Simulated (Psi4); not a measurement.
**SiHF3 (SMILES F[SiH](F)F): BHLYP/def2-SVPD**

What is the energy change on altering one bond length of SiHF3 at BHLYP/def2-SVPD? 

The calculation is run with Psi4 1.11.

2 further runs of the same task are left out: 2 set aside as unsound or not needed.

## Step 1: The system as given

SiHF3 has 5 atoms, charge 0, and is taken as a singlet. SMILES: `F[SiH](F)F`. The coordinates come from a PBE0-D4/def2-TZVP relaxation.

Bond lengths: F1–Si2 1.573 Å, Si2–F3 1.573 Å, Si2–F4 1.573 Å, Si2–H5 1.461 Å. Angles: F1–Si2–F3 108.3°, F1–Si2–F4 108.3°, F3–Si2–F4 108.3°, F1–Si2–H5 110.7°, F3–Si2–H5 110.7°, F4–Si2–H5 110.7°.

## Step 2: Energy and gradient at BHLYP/def2-SVPD

File input.in:

```
memory 1.6 GB

molecule {
  0 1
  F     -0.447100    -0.082200     1.491300
  Si     0.040700     0.001700    -0.001800
  F     -0.597100     1.281400    -0.657200
  F     -0.495900    -1.263300    -0.767200
  H      1.499400     0.062400    -0.065100
  symmetry c1
}

set globals {
  basis                def2-SVPD
  reference            rks
  puream               true
  e_convergence        1e-09
  d_convergence        1e-08
  scf_type             pk
  dft_radial_points    99
  dft_spherical_points 590
}

result, w = gradient("bhhlyp", return_wfn=True)
oeprop(w, "LOWDIN_CHARGES", "WIBERG_LOWDIN_INDICES", "MAYER_INDICES", title="BHHLYP")
```

The run is started by

```
$ psi4 -n 1 input.in input.out
```

input.out:

```text
[...]
  Running in c1 symmetry.
[...]
  Nuclear repulsion =  188.407850402666924
[...]
  Multiplicity = 1
[...]
  Nalpha       = 21
  Nbeta        = 21
[...]
    Number of basis functions: 101
[...]
   @RKS iter   1:  -589.29076310309063   -4.61003e-01   5.69754e-03 ADIIS/DIIS
[...]
   @RKS iter  10:  -589.39603734280718   -1.02318e-12   9.18108e-10 DIIS
[...]
    Orbital Energies [Eh]
    ---------------------
    Doubly Occupied:
       1A    -67.285479     2A    -25.344522     3A    -25.344483
       4A    -25.344464     5A     -5.745267     6A     -4.014958
       7A     -4.014956     8A     -4.011437     9A     -1.391985
      10A     -1.361789    11A     -1.361756    12A     -0.708086
      13A     -0.632923    14A     -0.632910    15A     -0.615516
      16A     -0.579613    17A     -0.579607    18A     -0.554513
      19A     -0.554495    20A     -0.538149    21A     -0.476079
[...]
  @RKS Final Energy:  -589.39603734280718
   => Energetics <=
    Nuclear Repulsion Energy =            188.4078504026669236
    One-Electron Energy =               -1193.8847686024314498
    Two-Electron Energy =                 443.2975720188518380
    DFT Exchange-Correlation Energy =     -27.2166911618945520
    Empirical Dispersion Energy =           0.0000000000000000
    VV10 Nonlocal Energy =                  0.0000000000000000
    Total Energy =                       -589.3960373428072899
[...]
 Multipole Moments:
 ------------------------------------------------------------------------------------
     Multipole            Electronic (a.u.)      Nuclear  (a.u.)        Total (a.u.)
 ------------------------------------------------------------------------------------
 L = 1.  Multiply by 2.5417464519 to convert [e a0] to [Debye]
 Dipole X            :         -1.6778479            2.2804039            0.6025559
 Dipole Y            :         -0.0698056            0.0949100            0.0251044
 Dipole Z            :          0.0726555           -0.0990473           -0.0263918
 Magnitude           :                                                    0.6036559
[...]
  -Total Gradient:
     Atom            X                  Y                   Z
    ------   -----------------  -----------------  -----------------
       1        0.006229226558     0.000963972373    -0.016530711727
       2       -0.024216679786    -0.000997711354     0.000969147056
       3        0.007956512581    -0.014171779037     0.007251884158
       4        0.006822835444     0.014072750436     0.008481255512
       5        0.003181290151     0.000130620943    -0.000138887322
[...]
```

Run time: 17 s. Hardware: 1 thread of AMD EPYC 7R43 (Zen 3), shared host; peak memory 0.65 GiB.

## Step 3: The distorted shape: a single-point energy at BHLYP/def2-SVPD

File input.json:

```json
{
  "schema_name": "qcschema_input",
  "schema_version": 1,
  "molecule": {
    "schema_name": "qcschema_molecule",
    "schema_version": 2,
    "symbols": ["F", "Si", "F", "F", "H"],
    "geometry": [0.37195479, 2.71331223, 4.55385068, 1.2937632, 2.87186026, 1.7323006, 0.08849587, 5.29014278, 0.4937741, -0.93711519, -2.38729101, -1.44979788, 4.05030669, 2.98656663, 1.61268094],
    "molecular_charge": 0,
    "molecular_multiplicity": 1,
    "fix_symmetry": "c1",
    "fix_com": true,
    "fix_orientation": true
  },
  "driver": "energy",
  "model": {
    "method": "bhhlyp",
    "basis": "def2-SVPD"
  },
  "keywords": {
    "puream": true,
    "e_convergence": 1e-09,
    "d_convergence": 1e-08,
    "scf_type": "pk",
    "dft_radial_points": 99,
    "dft_spherical_points": 590,
    "scf_properties": ["MULLIKEN_CHARGES", "MAYER_INDICES", "WIBERG_LOWDIN_INDICES"]
  }
}
```

The run is started by

```
$ psi4 --qcschema input.json -n 1 --memory 1600MB
```

stdout:

```text
[...]
  Running in c1 symmetry.
[...]
  Nuclear repulsion =  151.166411377491670
[...]
  Multiplicity = 1
[...]
  Nalpha       = 21
  Nbeta        = 21
[...]
    Number of basis functions: 101
[...]
   @RKS iter   1:  -588.87224883242629   -5.84014e-01   7.58304e-03 DIIS/ADIIS
[...]
   @RKS iter  16:  -589.13354313109880   -1.02318e-12   2.41765e-09 DIIS
[...]
    Orbital Energies [Eh]
    ---------------------
    Doubly Occupied:
       1A    -67.392262     2A    -25.425228     3A    -25.425176
       4A    -25.178501     5A     -5.849647     6A     -4.119103
       7A     -4.118079     8A     -4.114890     9A     -1.457611
      10A     -1.436751    11A     -1.117454    12A     -0.769468
      13A     -0.696798    14A     -0.676966    15A     -0.661413
      16A     -0.633180    17A     -0.621287    18A     -0.578537
      19A     -0.361242    20A     -0.361214    21A     -0.334630
[...]
  @RKS Final Energy:  -589.13354313109880
   => Energetics <=
    Nuclear Repulsion Energy =            151.1664113774916700
    One-Electron Energy =               -1118.4900015756372795
    Two-Electron Energy =                 405.2825905170365672
    DFT Exchange-Correlation Energy =     -27.0925434499895914
    Empirical Dispersion Energy =           0.0000000000000000
    VV10 Nonlocal Energy =                  0.0000000000000000
    Total Energy =                       -589.1335431310985769
[...]
 Multipole Moments:
 ------------------------------------------------------------------------------------
     Multipole            Electronic (a.u.)      Nuclear  (a.u.)        Total (a.u.)
 ------------------------------------------------------------------------------------
 L = 1.  Multiply by 2.5417464519 to convert [e a0] to [Debye]
 Dipole X            :        -16.1426041           17.8730107            1.7304066
 Dipole Y            :        -91.1916341           93.7380863            2.5464522
 Dipole Z            :        -56.7501982           58.2453314            1.4951333
 Magnitude           :                                                    3.4225939
[...]
  Mulliken Charges: (a.u.)
   Center  Symbol    Alpha    Beta     Spin     Total
       1     F     4.78380  4.78380  0.00000 -0.56760
       2    SI     6.12208  6.12208  0.00000  1.75585
       3     F     4.78379  4.78379  0.00000 -0.56758
       4     F     4.81922  4.81922  0.00000 -0.63843
       5     H     0.49112  0.49112  0.00000  0.01776
   Total alpha = 21.00000, Total beta = 21.00000, Total charge = -0.00000
  Mayer Bond Indices:
[...]
```

The result, in JSON:

```text
{
 "driver": "energy",
 "model": {
  "method": "bhhlyp",
  "basis": "def2-SVPD"
 },
 "success": true,
 "return_result": -589.1335431310988,
 "properties": {
  "calcinfo_nbasis": 101,
  "calcinfo_nmo": 101,
  "calcinfo_nalpha": 21,
  "calcinfo_nbeta": 21,
  "calcinfo_natom": 5,
  "nuclear_repulsion_energy": 151.16641137749167,
  "return_energy": -589.1335431310988,
  "scf_one_electron_energy": -1118.4900015756373,
  "scf_two_electron_energy": 405.28259051703657,
  "scf_xc_energy": -27.09254344998959,
  "scf_dipole_moment": [1.7304066377594118, 2.546452180389153, 1.4951332618822093],
  "scf_total_energy": -589.1335431310988,
  "scf_iterations": 16
 }
}
```

It took 15 s on 1 thread of AMD EPYC 7R43 (Zen 3), shared host; peak memory 0.75 GiB.

## Step 4: Summary of results

At BHLYP/def2-SVPD:

| quantity | value |
| --- | --- |
| first shape: total energy | -589.39604 Eh |
| first shape: dipole moment | 1.53 D |
| first shape: HOMO energy | -12.95 eV |
| first shape: LUMO energy | 1.01 eV |
| first shape: HOMO–LUMO gap | 13.96 eV |
| first shape: largest force on an atom | 1.247 eV/Å |
| distorted shape: total energy | -589.13354 Eh |
| distorted shape: dipole moment | 8.70 D |
| distorted shape: HOMO energy | -9.11 eV |
| distorted shape: LUMO energy | -5.16 eV |
| distorted shape: HOMO–LUMO gap | 3.94 eV |
| energy change with the Si2–F4 bond stretched from 1.573 to 3.460 Å | 7.143 eV |

In words: One bond (distorted shape) is far stretched, which a spin-restricted single reference describes badly; a broken-symmetry solution may lie lower. With the Si2–F4 bond stretched from 1.573 to 3.460 Å the energy rises by 7.14 eV (165 kcal/mol). The first shape isn't relaxed at this level, so the change isn't measured from a minimum. A restricted reference can't describe the breaking bond well at this length. The largest force (first shape) is 1.25 eV/Å: the shape isn't a stationary point for this species at this level. Mulliken charges (distorted shape) run from -0.64 on F4 to +1.76 on Si2; in a basis this large or diffuse they mean little.
